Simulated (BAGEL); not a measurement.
# GeHOF (SMILES [OH][Ge][F]): B3LYP/aug-cc-pVDZ (density fitting with qzvpp-jkfit)

What is the energy change on altering one bond length of GeHOF at B3LYP/aug-cc-pVDZ (density fitting with qzvpp-jkfit)? 

The results are computed with BAGEL 1.2.2.

2 further runs of the same task are left out: 2 set aside as unsound or not needed.

### 1 Starting point

GeHOF: 4 atoms, total charge 0, spin state singlet. SMILES: `[OH][Ge][F]`. The shape is that of a PBE0-D4/def2-TZVP optimisation.

Bond lengths: O1–Ge2 1.771 Å, Ge2–F3 1.767 Å, O1–H4 0.964 Å. Angles: O1–Ge2–F3 97.0°, Ge2–O1–H4 113.8°.

### 2 A single-point energy at B3LYP/aug-cc-pVDZ (density fitting with qzvpp-jkfit)

The input, input.json:

```json
{ "bagel": [

{
  "title": "molecule",
  "basis": "aug-cc-pvdz.json",
  "df_basis": "qzvpp-jkfit",
  "angstrom": true,
  "geometry": [
    { "atom": "O", "xyz": [      -0.819700,       0.539200,      -0.381100 ] },
    { "atom": "Ge", "xyz": [      -0.389900,      -0.693000,       0.815800 ] },
    { "atom": "F", "xyz": [       1.336900,      -0.758800,       0.447800 ] },
    { "atom": "H", "xyz": [      -0.071800,       0.852400,      -0.902700 ] }
  ]
},

{
  "title": "ks",
  "xc_func": "b3lyp"
},

{
  "title": "print",
  "file": "orbitals.molden",
  "orbitals": true
}

]}
```

The basis set aug-cc-pVDZ is read from a file made from the Basis Set Exchange's data (not shown).

The run is started by

```console
$ BAGEL_NUM_THREADS=1 BAGEL input.json > input.out
```

What it wrote:

```text
* using 1 threads per process

  ===============================================================
  ===============================================================

  *** Geometry ***

  { "atom" : "O", "xyz" : [     -1.549009,      1.018940,     -0.720175 ] },
  { "atom" : "Ge", "xyz" : [     -0.736804,     -1.309580,      1.541639 ] },
  { "atom" : "F", "xyz" : [      2.526375,     -1.433924,      0.846219 ] },
  { "atom" : "H", "xyz" : [     -0.135682,      1.610803,     -1.705856 ] },

  Number of auxiliary basis functions:      438

  Since a DF basis is specified, we compute 2- and 3-index integrals:
    o Being stored without compression. Storage requirement is 0.029 GB

  Number of basis functions:       91
  Number of electrons      :       50

    * METHOD: MOLECULE                             0.22

  *** Kohn-Sham DFT ***

    * Removing 5626 points whose weight is below 1.00e-10
    * Grid points: 53998

  === Nuclear Repulsion ===
   190.6711972541

       - DIIS with orbital gradients will be used.

  === KS iteration (b3lyp / aug-cc-pvdz.json) ===
      0      -2229.79904357          0.09318488           0.27
      1      -2100.63268932          0.25719582           0.26
      2      -2218.10293057          0.10305722           0.25
      3      -2209.82490279          0.15775036           0.26
      4      -2246.43729953          0.10170033           0.26
      5      -2236.26252666          0.13434217           0.26
      6      -2247.10054561          0.11200876           0.25
      7      -2246.65684570          0.11694751           0.25
      8      -2226.04755288          0.14194455           0.25
      9      -2252.45130444          0.02451736           0.25
     10      -2252.20528753          0.03820376           0.25
     11      -2252.77617155          0.00485404           0.25
     12      -2252.78076850          0.00335251           0.25
     13      -2252.78586447          0.00053500           0.26
     14      -2252.78602122          0.00014662           0.25
     15      -2252.78603203          0.00004048           0.25
     16      -2252.78603271          0.00000191           0.25
     17      -2252.78603272          0.00000078           0.25
     18      -2252.78603272          0.00000013           0.25
     19      -2252.78603272          0.00000007           0.25
     20      -2252.78603272          0.00000003           0.25
     21      -2252.78603272          0.00000002           0.25
     22      -2252.78603272          0.00000000           0.26
    * SCF iteration converged.

    * Permanent dipole moment:
           (    0.270248,     0.063836,    -0.136096) a.u.

    * METHOD: KS                                   6.08

    * METHOD: PRINT                                0.02

  ===============================================================
```

It took 6.6 s on 1 thread of Arm Neoverse V1, shared host; peak memory 0.27 GiB.

### 3 The distorted shape, same level

The input, input.json:

```json
{ "bagel" : [

{
  "title" : "molecule",
  "basis" : "aug-cc-pvdz.json",
  "df_basis" : "qzvpp-jkfit",
  "angstrom" : "true",
  "geometry" : [
    { "atom" : "O", "xyz" : [      -1.717219,       0.163344,       0.244847 ] },
    { "atom" : "Ge", "xyz" : [      -1.287419,      -1.068856,       1.441747 ] },
    { "atom" : "F", "xyz" : [       0.439381,      -1.134656,       1.073747 ] },
    { "atom" : "H", "xyz" : [      -0.071800,       0.852400,      -0.902700 ] }
  ]
},

{ "title" : "ks", "xc_func" : "b3lyp" },

{ "title" : "print", "file" : "orbitals.molden", "orbitals" : "true" }

]}
```

The basis set aug-cc-pVDZ is read from a file made from the Basis Set Exchange's data (not shown).

The run is started by

```console
$ BAGEL_NUM_THREADS=1 BAGEL input.json > input.out
```

What it wrote:

```text
* using 1 threads per process

  ===============================================================
  ===============================================================

  *** Geometry ***

  { "atom" : "O", "xyz" : [     -3.245074,      0.308675,      0.462694 ] },
  { "atom" : "Ge", "xyz" : [     -2.432869,     -2.019845,      2.724507 ] },
  { "atom" : "F", "xyz" : [      0.830310,     -2.144189,      2.029088 ] },
  { "atom" : "H", "xyz" : [     -0.135682,      1.610803,     -1.705856 ] },

  Number of auxiliary basis functions:      438

  Since a DF basis is specified, we compute 2- and 3-index integrals:
    o Being stored without compression. Storage requirement is 0.029 GB

  Number of basis functions:       91
  Number of electrons      :       50

    * METHOD: MOLECULE                             0.22

  *** Kohn-Sham DFT ***

    * Removing 4727 points whose weight is below 1.00e-10
    * Grid points: 54897

  === Nuclear Repulsion ===
   185.9925687549

       - DIIS with orbital gradients will be used.

  === KS iteration (b3lyp / aug-cc-pvdz.json) ===
      0      -2230.94848782          0.08932134           0.28
      1      -2110.03664232          0.23246957           0.26
      2      -2220.17322908          0.09574905           0.26
      3      -2211.00189908          0.15099243           0.26
      4      -2249.06180273          0.06341738           0.26
      5      -2238.70742222          0.11079628           0.26
      6      -2246.97804738          0.11025979           0.27
      7      -2248.81134150          0.09099657           0.26
      8      -2234.16226134          0.13468726           0.27
      9      -2251.31552386          0.05010909           0.26
     10      -2250.83963621          0.04442746           0.26
     11      -2252.19424049          0.02613914           0.26
     12      -2252.52396105          0.01088004           0.26
     13      -2252.59216652          0.00344651           0.26
     14      -2252.57939843          0.00565900           0.26
     15      -2252.59845867          0.00070802           0.27
     16      -2252.59878743          0.00005996           0.26
     17      -2252.59878890          0.00002229           0.26
     18      -2252.59878930          0.00000623           0.26
     19      -2252.59878932          0.00000538           0.26
     20      -2252.59878933          0.00000161           0.26
     21      -2252.59878933          0.00000052           0.26
     22      -2252.59878933          0.00000015           0.26
     23      -2252.59878933          0.00000006           0.26
     24      -2252.59878933          0.00000014           0.26
     25      -2252.59878933          0.00000001           0.26
    * SCF iteration converged.

    * Permanent dipole moment:
           (    0.034106,     0.184097,    -0.203664) a.u.

    * METHOD: KS                                   7.09

    * METHOD: PRINT                                0.02

  ===============================================================
```

Wall time 7.5 s (1 thread of Arm Neoverse V1, shared host); peak memory 0.28 GiB.

### 4 Results

Level: B3LYP/aug-cc-pVDZ (density fitting with qzvpp-jkfit).

| quantity | value |
| --- | --- |
| first shape: total energy | -2252.78603 Eh |
| first shape: dipole moment | 0.79 D |
| first shape: HOMO energy | -8.31 eV |
| first shape: LUMO energy | -2.44 eV |
| first shape: HOMO–LUMO gap | 5.88 eV |
| distorted shape: total energy | -2252.59879 Eh |
| distorted shape: dipole moment | 0.70 D |
| distorted shape: HOMO energy | -8.20 eV |
| distorted shape: LUMO energy | -5.37 eV |
| distorted shape: HOMO–LUMO gap | 2.83 eV |
| energy change with the O1–H4 bond stretched from 0.964 to 2.121 Å | 5.095 eV |

**Reading.** One bond (distorted shape) is far stretched, which a spin-restricted single reference describes badly; a broken-symmetry solution may lie lower. With the O1–H4 bond stretched from 0.964 to 2.121 Å the energy rises by 5.10 eV (117 kcal/mol). The first shape isn't relaxed at this level, so the change isn't measured from a minimum. A restricted reference can't describe the breaking bond well at this length.
